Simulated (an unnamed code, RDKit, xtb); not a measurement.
# Which structure has the formula BSiH2IClO?

Given the formula BSiH2IClO (odd number of electrons) and nothing else, which arrangement of the atoms is the most stable in the gas at 400 K, and what are its properties?

The funnel: GFN2-xTB relaxations, single points with a density functional, relaxations at r2SCAN-D4/def2-SVP, harmonic vibrations, and a last energy at a higher level. All values are calculated.

5 further runs of the same task are left out: 5 set aside as unsound or not needed.

### Step 1. Drawing up candidates

A program enumerates the bonding patterns with one Lewis structure each (two rings at most, one unusual centre or charged pair), with their diastereomers. O–O, O–halogen and N–halogen bonds and N–N–N chains are not drawn. That gives 48 candidates.

c033 O[Si](Cl)BI; c063 Cl[BH2-]/[O+]=[Si]/I; c073 [O][B@-]([SiH2+])(Cl)I; c130 [O][B@H-](Cl)[SiH+]I; c133 OB[Si](Cl)I; c140 ClBO[SiH]I; c164 BO[Si](Cl)I; c175 Cl[BH2-]/[O+]=[Si]\I; c182 O[SiH]B(Cl)I; c207 [O][Si@H](I)BCl; c226 O[Si](I)BCl; c234 Cl[Si]1[OH+][B@@H-]1I; c241 [O]B(I)[SiH2]Cl; c270 [O]B[Si@H](Cl)I; c285 B[Si@]([O])(Cl)I; c291 Cl[B@@H-]1[OH+][Si]1I; c339 [O][Si@H](Cl)BI; c385 Cl[SiH]OBI; c386 [OH2+]/[B-](Cl)=[Si]/I; c417 [BH]O[Si@H](Cl)I; c463 [OH2+][Si-](Cl)[B]I; c482 [O][B@H-](I)[SiH+]Cl; c490 Cl[B@-]1(I)[OH+][SiH]1; c509 Cl/[Si]=[O+]\[BH2-]I; c520 [OH2+][Si-](I)[B]Cl; c529 OB(Cl)[SiH]I; c530 Cl/[Si]=[O+]/[BH2-]I; c535 [SiH2]OB(Cl)I; c563 Cl[SiH-][OH+][B]I; c567 O[Si@H](I)[B]Cl; c573 Cl[B]O[SiH2]I; c578 [O][Si+](I)[BH2-]Cl; c661 [BH][Si@](O)(Cl)I; c677 [O][SiH2]B(Cl)I; c711 [O][SiH+][B@H-](Cl)I; c735 [OH2+]/[B-](I)=[Si]\Cl; c756 [O][BH2-][Si+](Cl)I; c764 [O]B(Cl)[SiH2]I; c769 [OH2+]/[B-](I)=[Si]/Cl; c778 [BH][OH+][Si-](Cl)I; and 8 more.

Candidates are built by distance geometry, with a force field where one applies, in up to four conformers (letters a to d). 5 starts with atoms placed at random are added, to find patterns that the rules miss.

### Step 2. Search with GFN2-xTB

All 150 starts are relaxed the same way. One of them, c735b (enumerated, embedded by distance geometry and UFF), in full:

Input file start.xyz:

```xyz
7
c735b
B      0.917853     0.098988     2.471813
Cl    -1.196920     1.912815     0.444928
I      2.937675    -0.378531     2.633899
O     -0.291795    -0.896705     2.601915
Si     0.580952     1.429717     1.014542
H     -1.207742    -0.558096     2.662569
H      0.048279    -1.613851     3.172318
```

On the command line:

```console
$ xtb start.xyz --gfn 2 --opt --uhf 1
```

Output, shortened:

```text
* xtb version 6.7.1
[...]
          :  # basis functions                  40          :
[...]
          :  # electrons                        29          :
[...]
          :  Hamiltonian                  GFN2-xTB          :
[...]
          :  net charge                          0          :
          :  unpaired electrons                  1          :
[...]
   *** convergence criteria satisfied after 20 iterations ***
[...]
   *** GEOMETRY OPTIMIZATION CONVERGED AFTER 30 ITERATIONS ***
[...]
   *** convergence criteria satisfied after 3 iterations ***
[...]
         ::                     SUMMARY                     ::
         :::::::::::::::::::::::::::::::::::::::::::::::::::::
         :: total energy             -16.370594890293 Eh    ::
         :: gradient norm              0.000342613641 Eh/a0 ::
         :: HOMO-LUMO gap              2.074191683141 eV    ::
         ::.................................................::
         :: SCC energy               -16.414857908115 Eh    ::
         :: -> isotropic ES            0.061760649572 Eh    ::
         :: -> anisotropic ES         -0.015508644247 Eh    ::
         :: -> anisotropic XC         -0.023913917950 Eh    ::
         :: -> dispersion             -0.005862194880 Eh    ::
         :: repulsion energy           0.044263017823 Eh    ::
         :: add. restraining           0.000000000000 Eh    ::
         :: total charge               0.000000000000 e     ::
         :::::::::::::::::::::::::::::::::::::::::::::::::::::
[...]
        15        1.0000           -0.3009371              -8.1889 (HOMO)
        16                         -0.2247120              -6.1147 (LUMO)
[...]
     #   Z          covCN         q      C6AA      α(0)
     1   5          2.605     0.205    18.799     7.354
     2  17          1.034    -0.613   119.992    16.759
     3  53          0.948    -0.256   391.190    34.143
     4   8          2.381    -0.365    20.135     6.060
     5  14          1.639     0.315   189.579    29.284
     6   1          1.156     0.380     0.510     1.115
     7   1          0.805     0.334     0.626     1.243
[...]
     #   Z sym  total        # sym  WBO       # sym  WBO       # sym  WBO
 ---------------------------------------------------------------------------
     1   5      3.257 --     5      1.441     3      0.994     4      0.791
     2  17      0.712 --     5      0.427     6      0.189
     3  53      1.055 --     1      0.994
     4   8      2.391 --     7      0.860     1      0.791     6      0.660
     5  14      1.928 --     1      1.441     2      0.427
     6   1      0.855 --     4      0.660     2      0.189
     7   1      0.888 --     4      0.860
 ---------------------------------------------------------------------------
[...]
molecular dipole:
                 x           y           z       tot (Debye)
 q only:        0.712      -0.350       0.407
   full:       -0.921      -0.328       0.258       2.571
molecular quadrupole (traceless):
[...]
          | TOTAL ENERGY              -16.370594890293 Eh   |
          | GRADIENT NORM               0.000342613641 Eh/α |
          | HOMO-LUMO GAP               2.074191683141 eV   |
           -------------------------------------------------
[...]
```

### Step 3. What the search left

150 of the 150 relaxations converged; 58 ended on a minimum already found. 92 distinct structures remain, the lowest 22 here:

| label | start | SMILES after | spin | energy (kcal/mol) | note |
| --- | --- | --- | --- | --- | --- |
| c339b | drawn | Cl[SiH]OBI | doublet | 0.0 | bonds changed |
| c140c | drawn | ClBO[SiH]I | doublet | 0.6 |  |
| c130c | drawn | ClBO[SiH]I | doublet | 0.6 | bonds changed |
| c385c | drawn | Cl[SiH]OBI | doublet | 0.8 |  |
| c130b | drawn | ClBO[SiH]I | doublet | 0.9 | bonds changed |
| c756b | drawn | BO[Si](Cl)I | doublet | 1.1 | bonds changed |
| c130a | drawn | ClBO[SiH]I | doublet | 1.1 | bonds changed |
| c164a | drawn | BO[Si](Cl)I | doublet | 1.5 |  |
| c677c | drawn | [SiH2]OB(Cl)I | doublet | 8.0 | bonds changed |
| c535a | drawn | [SiH2]OB(Cl)I | doublet | 8.0 |  |
| c535b | drawn | [SiH2]OB(Cl)I | doublet | 8.1 |  |
| c677a | drawn | [SiH2]OB(Cl)I | doublet | 8.1 | bonds changed |
| c977c | drawn | Cl[SiH2]O[B]I | doublet | 15.2 |  |
| c573c | drawn | Cl[B]O[SiH2]I | doublet | 16.0 |  |
| c573a | drawn | Cl[B]O[SiH2]I | doublet | 16.0 |  |
| c573b | drawn | Cl[B]O[SiH2]I | doublet | 16.2 |  |
| c417b | drawn | [BH]O[Si@H](Cl)I | doublet | 18.9 |  |
| c509b | drawn | Cl/[Si]=[O+]\[BH2-]I | doublet | 20.6 |  |
| c509a | drawn | Cl/[Si]=[O+]\[BH2-]I | doublet | 20.7 |  |
| c063c | drawn | Cl[BH2-]/[O+]=[Si]/I | doublet | 21.8 |  |
| c175b | drawn | Cl[BH2-]/[O+]=[Si]\I | doublet | 21.8 |  |
| c967b | drawn | [O][Si]([Cl])[BH2][I] ‡ | doublet | 23.8 |  |

‡ marks the bonded skeleton alone, with all bonds drawn single: no Lewis structure was assigned that passes a check against the bond lengths.

GFN2-xTB has no spin polarisation, so it can't rank spin states and is rough for open shells.

### Step 4. Second filter: single points

A choice of the minima (the low ones first, few conformers of a pattern, up to a cap) and the lowest that fell apart get a single point at r2SCAN-D4/def2-SVP on the tight-binding geometry, and one at HF/STO-3G for comparison. Within 30 kcal/mol but not screened, among others: c130b, c130a, c535b, c677a, c573b, c967b, c285b, c578c, c578a, c578d and 12 more. The first, c339b:

Input file input.yaml:

```yaml
crystal:
  periodic: [false, false, false]
  atoms:
    - symbol: B
      position_ang: [-1.087988, 0.466433, 1.983139]
    - symbol: Cl
      position_ang: [1.666532, -2.063840, 3.784163]
    - symbol: I
      position_ang: [-0.951937, 1.494885, 0.123132]
    - symbol: O
      position_ang: [-0.022006, -0.046353, 2.533108]
    - symbol: Si
      position_ang: [1.556658, -0.377250, 2.703741]
    - symbol: H
      position_ang: [2.180232, -0.466320, 1.396025]
    - symbol: H
      position_ang: [-2.137999, 0.381619, 2.495842]
basis:
  gaussian:
    orbitals: def2-SVP
total_charge: 0
magnetization:
  spin_polarized: true
  initial_magnetization: 1
hamiltonian:
  xc: r2scan
  dispersion: d4
scf:
  lower_state_search: "off"
```

On the command line:

```console
$ dft run input.yaml --threads 2 --pin off --max-ram 4350MiB --events-out events.jsonl --progress --plain --runs-dir runs
```

Output, shortened:

```text
Warning: RAYON_NUM_THREADS=2 ignored (pool sized by the plan → 2); use --threads N
Functional definition: r2SCAN
  name "r2SCAN"
[...]
1120 factors; their error is unknown
[...]
mean field -31251.41002472 eV, -1148.4681354418 hartree, gradient 4.1e-6 eV, S^2 0.752241; 0 other end points of the search recorded, 0 dependent functions left out
reference -31251.41003551 eV, -1148.4681358384 hartree; 36, 35 occupied and 64, 65 virtual orbitals, 1120 factors
Total energy: -31251.46428027 eV, -1148.4701292967 hartree
Checks for a lower state left out: stability, starts, cluster_reference, orbital_swaps, neighbouring_geometries, increment
```

Run time: 3.9 s. Hardware: 2 threads of Arm Neoverse V1, shared host.

Relative energies in kcal/mol, each column from its lowest structure that stays in one piece:

| label | SMILES | spin | GFN2-xTB | HF/STO-3G | r2SCAN-D4/def2-SVP |
| --- | --- | --- | --- | --- | --- |
| c130c | ClBO[SiH]I | doublet | 0.6 | 0.0 | 0.0 |
| c140c | ClBO[SiH]I | doublet | 0.6 | 0.3 | 0.1 |
| c164a | BO[Si](Cl)I | doublet | 1.5 | 0.8 | 2.8 |
| c756b | BO[Si](Cl)I | doublet | 1.1 | 0.4 | 3.3 |
| c339b | Cl[SiH]OBI | doublet | 0.0 | 6.2 | 6.7 |
| c385c | Cl[SiH]OBI | doublet | 0.8 | 7.2 | 6.8 |
| c535a | [SiH2]OB(Cl)I | doublet | 8.0 | 12.1 | 8.5 |
| c677c | [SiH2]OB(Cl)I | doublet | 8.0 | 12.3 | 8.6 |
| c573c | Cl[B]O[SiH2]I | doublet | 16.0 | 19.1 | 15.1 |
| c977c | Cl[SiH2]O[B]I | doublet | 15.2 | 20.1 | 15.2 |
| c573a | Cl[B]O[SiH2]I | doublet | 16.0 | 19.3 | 15.2 |
| c417b | [BH]O[Si@H](Cl)I | doublet | 18.9 | 27.3 | 17.6 |
| c451 | Cl[SiH]I.[BH][O] | doublet | 26.0 | 34.4 | 28.2 |
| c509b | Cl/[Si]=[O+]\[BH2-]I | doublet | 20.6 | 54.6 | 40.2 |
| c509a | Cl/[Si]=[O+]\[BH2-]I | doublet | 20.7 | 54.7 | 40.3 |
| c175b | Cl[BH2-]/[O+]=[Si]\I | doublet | 21.8 | 46.6 | 40.4 |
| c063c | Cl[BH2-]/[O+]=[Si]/I | doublet | 21.8 | 46.7 | 40.4 |

Measured from c130c, GFN2-xTB misplaces c509a by 20 kcal/mol against r2SCAN-D4/def2-SVP, so minima dropped on its energies alone could hide the lowest isomer.

### Step 5. A second chance for lost patterns

Some ordinary bonding patterns rearranged or fell apart under GFN2-xTB. Their starts are relaxed at r2SCAN-D4/def2-SVP instead (label ending in r). The first, c285ar:

Input file input.yaml:

```yaml
crystal:
  periodic: [false, false, false]
  atoms:
    - {symbol: B, position_ang: [-0.242883, -1.139928, 2.502776]}
    - {symbol: Cl, position_ang: [-0.960738, 2.025458, 2.269373]}
    - {symbol: I, position_ang: [1.283726, 0.529166, -0.237498]}
    - {symbol: O, position_ang: [1.789744, 0.927425, 3.116975]}
    - {symbol: Si, position_ang: [0.477075, 0.566580, 2.055677]}
    - {symbol: H, position_ang: [-1.176671, -1.555568, 1.890020]}
    - {symbol: H, position_ang: [0.218877, -1.779546, 3.441309]}
basis:
  gaussian:
    orbitals: def2-SVP
magnetization:
  spin_polarized: true
  initial_magnetization: 1
hamiltonian:
  xc: r2scan
  dispersion: d4
relax:
  f_tol: 0.01
```

On the command line:

```console
$ dft run input.yaml --threads 2 --pin off --max-ram 4350MiB --events-out events.jsonl --progress --plain --runs-dir runs
```

Output, shortened:

```text
Warning: RAYON_NUM_THREADS=2 ignored (pool sized by the plan → 2); use --threads N
[...]
[... 2 set-up lines as earlier in the session ...]
[...]
1120 factors; their error is unknown
[...]
mean field -31248.71964841 eV, -1148.3692659363 hartree, gradient 9.4e-6 eV, S^2 0.755776; 4 other end points of the search recorded, 0 dependent functions left out
[...]
reference -31248.71965808 eV, -1148.3692662916 hartree; 36, 35 occupied and 64, 65 virtual orbitals, 1120 factors
relax step   1: F+E_penalty+E_count = -31248.77596548 eV  Δ(F+E_penalty+E_count) = +0.000e0 eV  max|allowed force component| = 1.891e0 eV/Å  Δτ_max = 0.0000 Å  (146 SCF iters, accepted)
[...]
relax step   8: F+E_penalty+E_count = -31249.05386980 eV  Δ(F+E_penalty+E_count) = -1.150e-3 eV  max|allowed force component| = 4.334e-2 eV/Å  Δτ_max = 0.0191 Å  (45 SCF iters, accepted)
[...]
mean field -31249.43734771 eV, -1148.3956408988 hartree, gradient 1.6e-5 eV, S^2 0.759171; 3 other end points of the search recorded, 0 dependent functions left out
[...]
reference -31249.43735724 eV, -1148.3956412492 hartree; 36, 35 occupied and 64, 65 virtual orbitals, 1120 factors
Total energy: -31249.49554260 eV, -1148.3977795218 hartree
Atom 0 at    -0.007188    -1.135868     2.144073 Å, force     0.000211    -0.004689    -0.001369 eV/Å
Atom 1 at    -1.075199     2.143061     2.028440 Å, force     0.003867    -0.002297     0.001405 eV/Å
Atom 2 at     0.884289    -0.530453     0.141561 Å, force     0.000697     0.000431    -0.001289 eV/Å
Atom 3 at     1.676036     1.282432     3.346723 Å, force     0.002051     0.001253     0.000852 eV/Å
Atom 4 at     0.428234     0.849969     2.532329 Å, force    -0.007189     0.002446    -0.001480 eV/Å
Atom 5 at    -1.215361    -1.130088     2.111621 Å, force     0.000509     0.002156     0.000908 eV/Å
Atom 6 at     0.698319    -1.905465     2.733884 Å, force    -0.000146     0.000700     0.000973 eV/Å
Dipole moment:    -0.319161    -0.229585    -0.415992 e Å
```

It took 5.1 min on 2 threads of Arm Neoverse V1, shared host.

Energies at r2SCAN-D4/def2-SVP after that relaxation, from the lowest structure of the screen (which was not relaxed at this level):

| label | SMILES | spin | energy (kcal/mol) |
| --- | --- | --- | --- |
| c285ar | [O][Si]1([Cl])[BH2][I]1 ‡ | doublet | 52.1 |

‡ marks the bonded skeleton alone, with all bonds drawn single: no Lewis structure was assigned that passes a check against the bond lengths.

### Step 6. Third filter: density-functional geometries

6 candidates are relaxed at r2SCAN-D4/def2-SVP (chosen among the lowest in one piece). The first, c130c:

Input file input.yaml:

```yaml
crystal:
  periodic: [false, false, false]
  atoms:
    - {symbol: B, position_ang: [1.098300, -2.264098, 2.010193]}
    - {symbol: Cl, position_ang: [-0.511946, -2.608293, 2.530012]}
    - {symbol: I, position_ang: [2.308830, -0.220327, -1.783254]}
    - {symbol: O, position_ang: [1.338959, -2.015487, 0.744189]}
    - {symbol: Si, position_ang: [0.811308, -1.886331, -0.782915]}
    - {symbol: H, position_ang: [1.970855, -2.261187, 2.793321]}
    - {symbol: H, position_ang: [-0.566862, -1.424942, -0.828156]}
basis:
  gaussian:
    orbitals: def2-SVP
magnetization:
  spin_polarized: true
  initial_magnetization: 1
relax:
  f_tol: 0.003
hamiltonian:
  xc: {name: r2SCAN}
  dispersion: d4
```

On the command line:

```console
$ dft run input.yaml --threads 2 --pin off --max-ram 4350MiB --events-out events.jsonl --progress --plain --runs-dir runs
```

Output, shortened:

```text
Warning: RAYON_NUM_THREADS=2 ignored (pool sized by the plan → 2); use --threads N
[...]
[... 2 set-up lines as earlier in the session ...]
[...]
1120 factors; their error is unknown
[...]
mean field -31251.70178132 eV, -1148.4788572991 hartree, gradient 5.0e-5 eV, S^2 0.752885; 0 other end points of the search recorded, 0 dependent functions left out
[...]
reference -31251.70179192 eV, -1148.4788576888 hartree; 36, 35 occupied and 64, 65 virtual orbitals, 1120 factors
relax step   1: F+E_penalty+E_count = -31251.75590018 eV  Δ(F+E_penalty+E_count) = +0.000e0 eV  max|allowed force component| = 1.452e0 eV/Å  Δτ_max = 0.0000 Å  (31 SCF iters, accepted)
[...]
relax step   9: F+E_penalty+E_count = -31251.92453706 eV  Δ(F+E_penalty+E_count) = -4.419e-3 eV  max|allowed force component| = 2.075e-1 eV/Å  Δτ_max = 0.0560 Å  (33 SCF iters, accepted)
[...]
mean field -31251.89267182 eV, -1148.4858723958 hartree, gradient 3.3e-5 eV, S^2 0.753042; 1 other end points of the search recorded, 0 dependent functions left out
[...]
reference -31251.89268263 eV, -1148.4858727929 hartree; 36, 35 occupied and 64, 65 virtual orbitals, 1120 factors
Total energy: -31251.94625770 eV, -1148.4878416404 hartree
Atom 0 at     1.107627    -2.275372     2.048286 Å, force     0.001025     0.000782    -0.000129 eV/Å
Atom 1 at    -0.331284    -3.318384     2.132011 Å, force    -0.000932    -0.000668     0.000190 eV/Å
Atom 2 at     2.283325    -0.745400    -2.228001 Å, force    -0.000119    -0.000016    -0.001412 eV/Å
Atom 3 at     1.440851    -1.689643     0.885623 Å, force    -0.000880    -0.000872     0.001072 eV/Å
Atom 4 at     0.697772    -1.714860    -0.637209 Å, force     0.001420     0.001237     0.000433 eV/Å
Atom 5 at     1.760006    -2.106348     3.042610 Å, force     0.000055    -0.000279     0.000300 eV/Å
Atom 6 at    -0.508853    -0.830658    -0.559929 Å, force    -0.000569    -0.000184    -0.000453 eV/Å
Dipole moment:    -0.091456     0.021859    -0.053027 e Å
```

It took 4 min on 2 threads of Arm Neoverse V1, shared host.

Energy change by step (eV): 0.0000, -0.1073, -0.1288, -0.1377, -0.1432, -0.1460, -0.1480, -0.1642, -0.1686, -0.1750, -0.1781, -0.1790, -0.1830, -0.1876, -0.1865, -0.1894, -0.1865, -0.1901, -0.1901, -0.1901, -0.1902, -0.1903, -0.1903, -0.1903, -0.1903, -0.1903, -0.1903, -0.1903, -0.1903, -0.1903.

After the run. Bond lengths: B1–Cl2 1.779 Å, B1–O4 1.344 Å, I3–Si5 2.446 Å, O4–Si5 1.695 Å, B1–H6 1.201 Å, Si5–H7 1.498 Å. Angles: Cl2–B1–O4 119.8°, B1–O4–Si5 131.5°, I3–Si5–O4 107.1°, Cl2–B1–H6 118.9°, O4–B1–H6 121.3°, I3–Si5–H7 108.8°, O4–Si5–H7 107.3°.

### Step 7. After refinement

| label | spin | r2SCAN-D4/def2-SVP (kcal/mol) | r2SCAN-D4/def2-SVP, relaxed (kcal/mol) | time | note |
| --- | --- | --- | --- | --- | --- |
| c140c | doublet | 0.1 | 0.0 | 3.6 min | same minimum as c130c |
| c130c | doublet | 0.0 | 0.0 | 4 min |  |
| c164a | doublet | 2.8 | 3.8 | 3.8 min |  |
| c756b | doublet | 3.3 | 3.8 | 3.1 min |  |
| c385c | doublet | 6.8 | 5.5 | 3 min |  |
| c339b | doublet | 6.7 | 5.8 | 3 min |  |

c140c: Bond lengths: B1–Cl2 1.779 Å, B1–O4 1.344 Å, I3–Si5 2.446 Å, O4–Si5 1.695 Å, B1–H6 1.201 Å, Si5–H7 1.498 Å. Angles: Cl2–B1–O4 119.8°, B1–O4–Si5 131.4°, I3–Si5–O4 107.1°, Cl2–B1–H6 118.8°, O4–B1–H6 121.4°, I3–Si5–H7 108.8°, O4–Si5–H7 107.4°.

c130c: Bond lengths: B1–Cl2 1.779 Å, B1–O4 1.344 Å, I3–Si5 2.446 Å, O4–Si5 1.695 Å, B1–H6 1.201 Å, Si5–H7 1.498 Å. Angles: Cl2–B1–O4 119.8°, B1–O4–Si5 131.5°, I3–Si5–O4 107.1°, Cl2–B1–H6 118.9°, O4–B1–H6 121.3°, I3–Si5–H7 108.8°, O4–Si5–H7 107.3°.

c164a: Bond lengths: B1–O4 1.361 Å, Cl2–Si5 2.066 Å, I3–Si5 2.465 Å, O4–Si5 1.665 Å, B1–H6 1.208 Å, B1–H7 1.211 Å. Angles: B1–O4–Si5 140.5°, Cl2–Si5–I3 111.2°, Cl2–Si5–O4 106.0°, I3–Si5–O4 111.7°, O4–B1–H6 117.1°, O4–B1–H7 120.0°, H6–B1–H7 122.9°.

c756b: Bond lengths: B1–O4 1.360 Å, Cl2–Si5 2.067 Å, I3–Si5 2.460 Å, O4–Si5 1.674 Å, B1–H6 1.212 Å, B1–H7 1.207 Å. Angles: B1–O4–Si5 135.8°, Cl2–Si5–I3 111.1°, Cl2–Si5–O4 105.9°, I3–Si5–O4 108.1°, O4–B1–H6 120.1°, O4–B1–H7 117.2°, H6–B1–H7 122.7°.

### Step 8. Vibrations and thermal terms

The lowest few in one piece go on as finalists (c339b drops out). Harmonic vibrations at r2SCAN-D4/def2-SVP test each finalist and give the zero-point energy and the thermal terms. The first, c130c:

Input file input.yaml:

```yaml
basis:
  gaussian: {orbitals: def2-SVP}
crystal:
  periodic: [false, false, false]
  atoms:
    - symbol: B
      position_ang: [1.107627, -2.275372, 2.048286]
    - symbol: Cl
      position_ang: [-0.331284, -3.318384, 2.132011]
    - symbol: I
      position_ang: [2.283325, -0.745400, -2.228001]
    - symbol: O
      position_ang: [1.440851, -1.689643, 0.885623]
    - symbol: Si
      position_ang: [0.697772, -1.714860, -0.637209]
    - symbol: H
      position_ang: [1.760006, -2.106348, 3.042610]
    - symbol: H
      position_ang: [-0.508853, -0.830658, -0.559929]
hamiltonian: {xc: r2scan, dispersion: d4}
phonons: {}
scf: {lower_state_search: "off"}
magnetization: {spin_polarized: true, initial_magnetization: 1}
```

On the command line:

```console
$ dft run input.yaml --threads 2 --pin off --max-ram 4350MiB --events-out events.jsonl --progress --plain --runs-dir runs
```

Output, shortened:

```text
Warning: RAYON_NUM_THREADS=2 ignored (pool sized by the plan → 2); use --threads N
[... 2 set-up lines as earlier in the session ...]
[...]
1120 factors; their error is unknown
[...]
mean field -31251.89264331 eV, -1148.4858713479 hartree, gradient 3.6e-6 eV, S^2 0.753042; 0 other end points of the search recorded, 0 dependent functions left out
[...]
reference -31251.89265417 eV, -1148.4858717470 hartree; 36, 35 occupied and 64, 65 virtual orbitals, 1120 factors
[...]
1120 factors; their error is unknown
mean field -31251.89256232 eV, -1148.4858683717 hartree, gradient 1.2e-6 eV, S^2 0.753043; 0 other end points of the search recorded, 0 dependent functions left out
[...]
reference -31251.89257318 eV, -1148.4858687709 hartree; 36, 35 occupied and 64, 65 virtual orbitals, 1120 factors
[...]
1120 factors; their error is unknown
[...]
Total energy: -31251.94622923 eV, -1148.4878405943 hartree
Atom 0 at     1.107627    -2.275372     2.048286 Å, force     0.000932     0.000774    -0.000291 eV/Å
Atom 1 at    -0.331284    -3.318384     2.132011 Å, force    -0.000652    -0.000611     0.000320 eV/Å
Atom 2 at     2.283325    -0.745400    -2.228001 Å, force    -0.000006    -0.000022    -0.001593 eV/Å
Atom 3 at     1.440851    -1.689643     0.885623 Å, force    -0.001110    -0.001269     0.001534 eV/Å
Atom 4 at     0.697772    -1.714860    -0.637209 Å, force     0.001314     0.001628     0.000203 eV/Å
Atom 5 at     1.760006    -2.106348     3.042610 Å, force     0.000062    -0.000256     0.000364 eV/Å
Atom 6 at    -0.508853    -0.830658    -0.559929 Å, force    -0.000540    -0.000243    -0.000537 eV/Å
Dipole moment:    -0.091440     0.021857    -0.053034 e Å
Vibrations: 18.16 60.51 122.79 199.73 361.48 461.02 623.17 696.28 757.98 797.58 833.56 1106.34 1350.41 2172.81 2678.22 cm⁻¹, zero-point energy 0.758784 eV
Checks for a lower state left out: stability, starts, cluster_reference, orbital_swaps, neighbouring_geometries, increment
```

Wall time 2.4 min (2 threads of Arm Neoverse V1, shared host).

(Continued in part 2 of 2.)
